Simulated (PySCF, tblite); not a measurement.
**C4H13NSeSi2: geometry, infrared bands and NMR shifts**

What infrared bands and NMR shifts should C4H13NSeSi2 (`[SiH3]N[Si@H](C[SeH])C1CC1`) show?

The runs use tblite 0.8.0 and PySCF 2.14.0, with density-fitted response routines of our own; the level of theory stands in each step. All values are computed, except where a source is named. Atoms are numbered from 0 throughout.

## (1) The molecule as given

21 atoms, charge 0, multiplicity 1; geometry from: force field or distance geometry start.

Bonds of the start (Å): Si0–N1 1.80, N1–Si2 1.78, Si2–C3 1.87, C3–Se4 1.97, Si2–C5 1.88, C5–C6 1.51, C6–C7 1.52, C7–C5 1.50, Si0–H8 1.47, Si0–H9 1.45, Si0–H10 1.46, N1–H11 1.04, Si2–H12 1.47, C3–H13 1.11, C3–H14 1.10, Se4–H15 1.54, C5–H16 1.10, C6–H17 1.11, C6–H18 1.11, C7–H19 1.10, C7–H20 1.11.

## (2) Geometry optimisation with GFN2-xTB

What the job is given:

```
{"job": {"kind": "relax", "xc": "GFN2-xTB", "basis": "xTB"}, "charge": 0, "multiplicity": 1}
Si     3.024100    -0.043600     0.560200
N      1.822100     0.055900    -0.774800
Si     0.179900    -0.364900    -0.237700
C     -0.579900    -1.584600    -1.430900
Se    -1.024600    -3.218100    -0.433000
C     -0.882300     1.185100    -0.328100
C     -1.026200     2.017000     0.919400
C     -2.169500     1.144000     0.440400
H      3.149600     1.287200     1.164800
H      4.278400    -0.519400     0.017800
H      2.547600    -0.970000     1.589500
H      2.094700    -0.615300    -1.514800
H      0.132700    -0.940400     1.114800
H     -1.519200    -1.153600    -1.825300
H      0.123200    -1.801200    -2.251200
H     -2.177500    -2.869800     0.527300
H     -0.839100     1.711000    -1.290500
H     -0.604600     1.658900     1.876900
H     -1.095500     3.107300     0.749300
H     -3.053100     1.696000     0.094300
H     -2.389900     0.235200     1.031000
```

On the command line:

```sh
> OMP_NUM_THREADS=1 python probes_run.py task.json out
```

This one command runs all jobs of the session in turn.

Output:

```text
step      E/eV     max force
  0    -672.72045    1.642
  1    -672.88521    1.164
  2    -673.03427    0.734
  3    -673.08687    0.747
  4    -673.18093    0.597
  5    -673.22724    0.704
  6    -673.27144    0.504
  7    -673.29055    0.329
  8    -673.30538    0.271
  9    -673.31833    0.258
 10    -673.33082    0.266
 11    -673.34140    0.234
 12    -673.35151    0.226
 13    -673.36098    0.199
 14    -673.36895    0.168
 15    -673.37474    0.151
 16    -673.37888    0.163
 17    -673.38303    0.177
 18    -673.38754    0.180
 19    -673.39164    0.270
 20    -673.39506    0.172
 21    -673.39855    0.141
 22    -673.40123    0.130
 23    -673.40296    0.107
 24    -673.40476    0.083
 25    -673.40604    0.086
 26    -673.40732    0.106
 27    -673.40883    0.123
 28    -673.41100    0.128
 29    -673.41362    0.158
 30    -673.41596    0.151
 31    -673.41770    0.105
 32    -673.41914    0.081
 33    -673.42045    0.117
 34    -673.42183    0.114
 35    -673.42296    0.081
 36    -673.42379    0.068
 37    -673.42461    0.075
 38    -673.42548    0.085
 39    -673.42624    0.055
 40    -673.42680    0.069
 41    -673.42719    0.045
 42    -673.42749    0.047
 43    -673.42782    0.044
 44    -673.42815    0.043
 45    -673.42845    0.044
 46    -673.42873    0.046
 47    -673.42899    0.036
 48    -673.42923    0.038
 49    -673.42946    0.035
 50    -673.42967    0.034
 51    -673.42992    0.041
 52    -673.43022    0.037
 53    -673.43055    0.042
 54    -673.43086    0.039
 55    -673.43113    0.037
 56    -673.43139    0.042
 57    -673.43168    0.044
 58    -673.43199    0.037
 59    -673.43224    0.034
 60    -673.43246    0.028
 61    -673.43272    0.046
 62    -673.43313    0.068
 63    -673.43376    0.073
 64    -673.43451    0.073
 65    -673.43510    0.052
 66    -673.43549    0.047
 67    -673.43589    0.059
 68    -673.43655    0.076
 69    -673.43755    0.094
 70    -673.43873    0.095
 71    -673.43982    0.076
 72    -673.44082    0.083
 73    -673.44197    0.079
 74    -673.44351    0.101
 75    -673.44520    0.103
 76    -673.44643    0.105
 77    -673.44726    0.131
 78    -673.44895    0.117
 79    -673.45008    0.174
 80    -673.45136    0.175
 81    -673.45262    0.097
 82    -673.45481    0.086
 83    -673.45631    0.091
 84    -673.45801    0.070
 85    -673.45875    0.177
 86    -673.45973    0.144
 87    -673.46075    0.065
 88    -673.46209    0.110
 89    -673.46418    0.273
 90    -673.46635    0.170
 91    -673.46901    0.227
 92    -673.47174    0.127
 93    -673.46938    0.574
 94    -673.47435    0.091
 95    -673.47549    0.081
 96    -673.47807    0.408
 97    -673.48035    0.076
 98    -673.48144    0.079
 99    -673.48415    0.088
100    -673.48569    0.097
101    -673.49009    0.143
102    -673.49393    0.108
103    -673.49789    0.186
104    -673.49868    0.423
105    -673.50148    0.085
106    -673.50244    0.063
107    -673.50463    0.078
108    -673.50609    0.081
109    -673.50786    0.082
110    -673.50903    0.120
111    -673.50992    0.070
112    -673.51069    0.070
113    -673.51134    0.070
114    -673.51199    0.069
115    -673.51265    0.063
116    -673.51332    0.058
117    -673.51404    0.067
118    -673.51488    0.077
119    -673.51569    0.075
120    -673.51624    0.042
121    -673.51654    0.032
122    -673.51679    0.040
123    -673.51713    0.041
124    -673.51767    0.050
125    -673.51832    0.059
126    -673.51893    0.064
127    -673.51943    0.049
128    -673.51987    0.037
129    -673.52032    0.046
130    -673.52085    0.055
131    -673.52149    0.068
132    -673.52230    0.082
133    -673.52326    0.073
134    -673.52429    0.076
135    -673.52532    0.068
136    -673.52654    0.073
137    -673.52792    0.092
138    -673.52933    0.097
139    -673.53046    0.108
140    -673.53135    0.131
141    -673.53209    0.121
142    -673.53296    0.101
143    -673.53382    0.057
144    -673.53452    0.053
145    -673.53513    0.051
146    -673.53607    0.067
147    -673.53705    0.059
148    -673.53789    0.059
149    -673.53847    0.049
150    -673.53894    0.054
151    -673.53948    0.053
152    -673.54007    0.055
153    -673.54053    0.056
154    -673.54093    0.050
155    -673.54155    0.054
156    -673.54207    0.064
157    -673.54260    0.055
158    -673.54301    0.044
159    -673.54341    0.044
160    -673.54373    0.035
161    -673.54397    0.042
162    -673.54416    0.036
163    -673.54439    0.037
164    -673.54469    0.047
165    -673.54527    0.069
166    -673.54588    0.074
167    -673.54656    0.065
168    -673.54724    0.045
169    -673.54790    0.067
170    -673.54852    0.078
171    -673.54912    0.084
172    -673.54968    0.097
173    -673.55041    0.092
174    -673.55134    0.073
175    -673.55221    0.077
176    -673.55303    0.062
177    -673.55387    0.064
178    -673.55458    0.074
179    -673.55513    0.069
180    -673.55556    0.049
181    -673.55595    0.035
182    -673.55643    0.035
183    -673.55701    0.042
184    -673.55737    0.036
185    -673.55768    0.030
186    -673.55790    0.050
187    -673.55810    0.038
188    -673.55834    0.041
189    -673.55866    0.048
190    -673.55891    0.041
191    -673.55908    0.033
192    -673.55921    0.027
193    -673.55930    0.019
194    -673.55938    0.016
195    -673.55943    0.015
196    -673.55947    0.013
197    -673.55950    0.013
198    -673.55953    0.014
199    -673.55955    0.009
```

Relaxation path: (not every step is listed)

```
step  energy from step 0 (eV)  largest force (eV/Å)
   0                   0.0000                1.6423
   1                  -0.1648                1.1639
   2                  -0.3138                0.7345
   3                  -0.3664                0.7473
   4                  -0.4605                0.5967
   5                  -0.5068                0.7035
   6                  -0.5510                0.5040
   7                  -0.5701                0.3285
   8                  -0.5849                0.2710
  26                  -0.6869                0.1062
  44                  -0.7077                0.0425
  62                  -0.7127                0.0679
  80                  -0.7309                0.1752
  98                  -0.7610                0.0793
 116                  -0.7929                0.0578
 134                  -0.8038                0.0756
 152                  -0.8196                0.0546
 170                  -0.8281                0.0783
 188                  -0.8379                0.0410
 194                  -0.8389                0.0156
 195                  -0.8390                0.0146
 196                  -0.8390                0.0134
 197                  -0.8390                0.0132
 198                  -0.8391                0.0136
 199                  -0.8391                0.0086
```

Distances of close pairs at the start and the end, largest changes first:

```
   bond  before (Å)  after (Å)  change (Å)
Se4–H15       1.540      1.447      -0.094
 Si0–N1       1.799      1.740      -0.060
 N1–Si2       1.778      1.725      -0.053
 Si2–C3       1.868      1.907      +0.039
 N1–H11       1.036      1.009      -0.027
 C6–H17       1.106      1.079      -0.027
 C7–H20       1.106      1.080      -0.026
 C6–H18       1.106      1.080      -0.026
```

The final coordinates are the input of the step that follows.

## (3) Infrared spectrum with GFN2-xTB

What the job is given:

```
{"job": {"kind": "ir", "xc": "GFN2-xTB", "basis": "xTB"}, "charge": 0, "multiplicity": 1}
Si     2.768794     0.189055     0.528461
N      1.513614    -0.736573    -0.242075
Si    -0.198174    -0.618692    -0.061772
C     -0.978385    -1.629431    -1.478419
Se    -0.352403    -3.488222    -1.470884
C     -0.719073     1.177746    -0.196058
C     -0.684109     2.030630     1.038690
C     -1.995612     1.633702     0.450899
H      2.476099     1.602286     0.299307
H      4.010065    -0.238299    -0.115939
H      2.803661    -0.083456     1.969522
H      1.825858    -1.587678    -0.684348
H     -0.674195    -1.195332     1.212640
H     -2.065891    -1.651643    -1.435557
H     -0.688868    -1.248165    -2.456660
H     -0.670777    -3.750731    -0.084412
H     -0.456882     1.689526    -1.114352
H     -0.378226     1.570543     1.965851
H     -0.369039     3.059388     0.944583
H     -2.584758     2.388580    -0.048814
H     -2.590616     0.903707     0.978863
```

Output:

```text
mode    cm-1     km/mol
  1      17.6      0.25
  2      37.0      0.62
  3      45.4      0.24
  4      72.7      1.38
  5      81.2      0.45
  6      93.8      0.44
  7     140.4      1.93
  8     157.6     14.02
  9     193.6      4.73
 10     220.3      1.38
 11     289.7      7.30
 12     300.3      5.59
 13     361.8     58.47
 14     548.9     17.34
 15     567.1     54.97
 16     577.0     27.07
 17     618.0     30.03
 18     654.6     77.07
 19     669.5     29.93
 20     676.8    101.40
 21     741.4    113.32
 22     752.9    202.48
 23     759.6    224.55
 24     768.3    142.13
 25     792.5    151.21
 26     809.3      5.32
 27     815.8    437.63
 28     844.7     12.93
 29     964.4      1.99
 30     987.1    228.94
 31    1005.5     52.97
 32    1022.6     14.61
 33    1046.6     11.70
 34    1070.2      1.67
 35    1071.2      0.64
 36    1105.9      0.60
 37    1145.0      6.81
 38    1158.6      0.13
 39    1199.8    325.87
 40    1242.3      0.80
 41    1354.1     18.42
 42    1422.1      9.79
 43    1450.4      0.13
 44    1493.0      3.88
 45    2039.8    384.68
 46    2141.0    269.55
 47    2215.6    388.38
 48    2259.7    266.54
 49    2270.2    246.18
 50    2979.7     19.28
 51    2986.8     15.21
 52    3032.7     30.10
 53    3078.2      8.37
 54    3081.7     25.25
 55    3085.8     32.28
 56    3100.1     74.49
 57    3444.4      1.65
```

The strongest bands and the atoms that carry them (share of the mass-weighted mode):

```
cm⁻¹  km/mol                                 atoms
 816   437.6  H10 26 %, H8 25 %, Si0 18 %, H9 16 %
 987   228.9           N1 50 %, H11 21 %, Si2 13 %
1200   325.9                     H11 72 %, N1 24 %
2040   384.7                              H15 98 %
2141   269.6                              H12 96 %
2216   388.4                              H10 93 %
2260   266.5                               H9 96 %
2270   246.2                               H8 95 %
```

## (4) Nuclear shieldings: PBE0/pcSseg-1

Settings changed since step 3:

```diff
@@ -1,2 +1,2 @@
-{"job": {"kind": "ir", "xc": "GFN2-xTB", "basis": "xTB"}, "charge": 0, "multiplicity": 1}
+{"job": {"kind": "nmr", "xc": "PBE0", "basis": "pcSseg-1"}, "charge": 0, "multiplicity": 1}
 Si     2.768794     0.189055     0.528461
```

Method: GIAO PBE0/pcSseg-1 NMR shielding, non-relativistic, gas phase.

Output:

```text
coarse grid: 78136 points
cycle   1  E = -3194.3923386165  dE = -2.534e-01  |g| = 8.435e-01  |ddm| = 4.227e+00
cycle   2  E = -3194.3452115438  dE =  4.713e-02  |g| = 8.042e-01  |ddm| = 1.181e+00
cycle   3  E = -3194.4606299533  dE = -1.154e-01  |g| = 2.105e-01  |ddm| = 9.098e-01
cycle   4  E = -3194.4701906405  dE = -9.561e-03  |g| = 4.416e-02  |ddm| = 2.225e-01
cycle   5  E = -3194.4705212763  dE = -3.306e-04  |g| = 1.325e-02  |ddm| = 4.715e-02
cycle   6  E = -3194.4705640983  dE = -4.282e-05  |g| = 2.028e-03  |ddm| = 1.386e-02
cycle   7  E = -3194.4705648968  dE = -7.985e-07  |g| = 9.367e-04  |ddm| = 2.894e-03
final grid: 162592 points
cycle   8  E = -3194.4705648837  dE =  1.425e-07  |g| = 1.308e-03  |ddm| = 3.004e-03
cycle   9  E = -3194.4705643606  dE =  5.231e-07  |g| = 1.932e-03  |ddm| = 3.061e-03
cycle  10  E = -3194.4705653269  dE = -9.663e-07  |g| = 1.061e-04  |ddm| = 1.826e-03
cycle  11  E = -3194.4705653293  dE = -2.385e-09  |g| = 1.178e-05  |ddm| = 1.096e-04
cycle  12  E = -3194.4705653293  dE = -3.274e-11  |g| = 5.773e-06  |ddm| = 1.827e-05
converged SCF energy = -3194.4705653293

GIAO shielding tensors (ppm)
atom      isotropic    diamagn.    paramagn.     s11        s22        s33       span
  0 Si     406.238     880.108    -473.870    364.926    388.372    465.415    100.489
  1 N      261.249     326.031     -64.782    233.286    256.254    294.208     60.922
  2 Si     351.119     881.862    -530.742    332.074    343.453    377.830     45.756
  3 C      179.050     254.278     -75.229    172.663    175.422    189.064     16.402
  4 Se    1944.675    2997.582   -1052.907   1667.716   1728.114   2438.194    770.478
  5 C      189.389     254.782     -65.392    160.048    177.997    230.123     70.075
  6 C      183.495     252.914     -69.419    156.064    178.230    216.191     60.127
  7 C      186.716     255.589     -68.874    160.218    179.810    220.118     59.900
  8 H       26.751      30.885      -4.133     22.574     26.728     30.952      8.378
  9 H       26.928      28.701      -1.773     22.943     25.114     32.728      9.785
 10 H       26.846      29.465      -2.619     23.356     24.520     32.664      9.308
 11 H       30.854      32.401      -1.547     18.808     30.895     42.858     24.050
 12 H       27.672      32.171      -4.500     24.166     27.165     31.684      7.518
 13 H       29.615      31.301      -1.686     20.981     29.753     38.112     17.131
 14 H       30.688      32.036      -1.348     24.786     29.436     37.843     13.057
 15 H       30.425      29.743       0.682     20.914     27.317     43.046     22.132
 16 H       32.015      33.994      -1.979     25.346     28.734     41.965     16.618
 17 H       31.427      32.742      -1.315     25.765     28.665     39.850     14.086
 18 H       30.933      31.072      -0.139     25.388     25.963     41.448     16.060
 19 H       31.150      31.039       0.111     25.235     26.219     41.995     16.760
 20 H       31.617      32.573      -0.956     25.316     29.101     40.433     15.117
```

Wall time 69 s (1 thread of Arm Neoverse V1, shared host); peak memory 1.1 GiB.

The references, computed at this level on geometries of the same kind, shield at (ppm): 1H TMS 31.72, 13C TMS 186.9, 29Si TMS 349.2, 15N NH3 267.7, 77Se Me2Se 1758. Their shielding less the atom's gives the shift. The references are single molecules in the gas phase, so shifts against H2O, NH3, PH3, H3PO4 or CFCl3 are not on the usual liquid scales and can be off by tens of ppm. Atoms listed in one row are averaged.

```
      atoms                                 environment  σ (ppm)  δ (ppm)
         C3                 sp3 CH2 bonded to Se and Si    179.0      7.9
         C6                  three-membered-ring carbon    183.5      3.4
         C7                  three-membered-ring carbon    186.7      0.2
         C5                  three-membered-ring carbon    189.4     -2.5
H8, H9, H10           hydrogen on a silicon bonded to N    26.84     4.88
        H12      hydrogen on a silicon bonded to 2 C, N    27.67     4.05
        H13  hydrogen on an sp3 CH2 bonded to Se and Si    29.62     2.10
        H15          hydrogen on a selenium bonded to C    30.43     1.29
        H14  hydrogen on an sp3 CH2 bonded to Se and Si    30.69     1.03
        H11       hydrogen on a nitrogen bonded to 2 Si    30.85     0.86
        H18    hydrogen on a three-membered-ring carbon    30.93     0.78
        H19    hydrogen on a three-membered-ring carbon    31.15     0.57
        H17    hydrogen on a three-membered-ring carbon    31.43     0.29
        H20    hydrogen on a three-membered-ring carbon    31.62     0.10
        H16    hydrogen on a three-membered-ring carbon    32.02    -0.30
        Si2                 silicon bonded to 2 C, N, H    351.1     -2.0
        Si0                    silicon bonded to N, 3 H    406.2    -57.1
         N1                  nitrogen bonded to 2 Si, H    261.2      6.5
        Se4                     selenium bonded to C, H     1945     -186
```

The run also stored atomic charges by several schemes (e):

```
atoms  Mulliken    IAO  Hirshfeld  ESP fit
  Si0      0.63   0.75       0.35     0.47
   N1     -0.84  -0.94      -0.33    -0.68
  Si2      1.03   1.04       0.38     0.42
   C3     -0.59  -0.66      -0.18    -0.48
  Se4     -0.19   0.01       0.00    -0.20
   C5     -0.56  -0.44      -0.14    -0.07
   C6     -0.21  -0.28      -0.09    -0.15
   C7     -0.20  -0.28      -0.09    -0.50
```

Mayer bond orders: Si0–N1 0.96, N1–Si2 0.99, Si2–C3 0.84, C3–Se4 1.02, Si2–C5 0.85, C5–C6 0.95, C6–C7 0.98, C7–C5 0.95.

Ring of atoms C5, C6, C7: NICS(0) -45.4, NICS(1) -8.9, NICS(1)zz -23.7 ppm (means of both faces).

In rings of three or four atoms NICS is ruled by the nearby σ bonds, so it says little on aromaticity.

## (5) What came out

| quantity | value |
| --- | --- |
| strongest single infrared mode (GFN2-xTB) | 816 cm⁻¹, 438 km/mol |
| zero-point energy (GFN2-xTB) | 95.9 kcal/mol |
| 13C shifts against TMS (PBE0/pcSseg-1) | 7.9, 3.4, 0.2, -2.5 ppm |
| 1H shifts against TMS (PBE0/pcSseg-1, means over atoms taken as alike) | 4.88, 4.05, 2.10, 1.29, 1.03, 0.86, 0.78, 0.57, 0.29, 0.10, -0.30 ppm |
| 29Si shifts against TMS (PBE0/pcSseg-1) | -2.0, -57.1 ppm |
| 15N shifts against NH3 (PBE0/pcSseg-1) | 6.5 ppm |
| 77Se shifts against Me2Se (PBE0/pcSseg-1) | -186 ppm |

In words: Relaxing lowered the energy by 0.839 eV in 199 steps; the close pair that moved most is Se4–H15, from 1.540 to 1.447 Å. All 57 modes are real, so the xTB geometry is a minimum. The strongest single mode, at 816 cm⁻¹, is spread over several atoms, H10, H8, Si0, H9 among them. Unscaled tight-binding wavenumbers are off by several per cent, some by more. Its intensities can rank the bands wrongly. At PBE0/pcSseg-1: The largest span, 770 ppm, is at Se4, where the paramagnetic term is -1053 ppm. Spin-orbit coupling is left out, which matters for shieldings and couplings at and beside the heavy atoms.
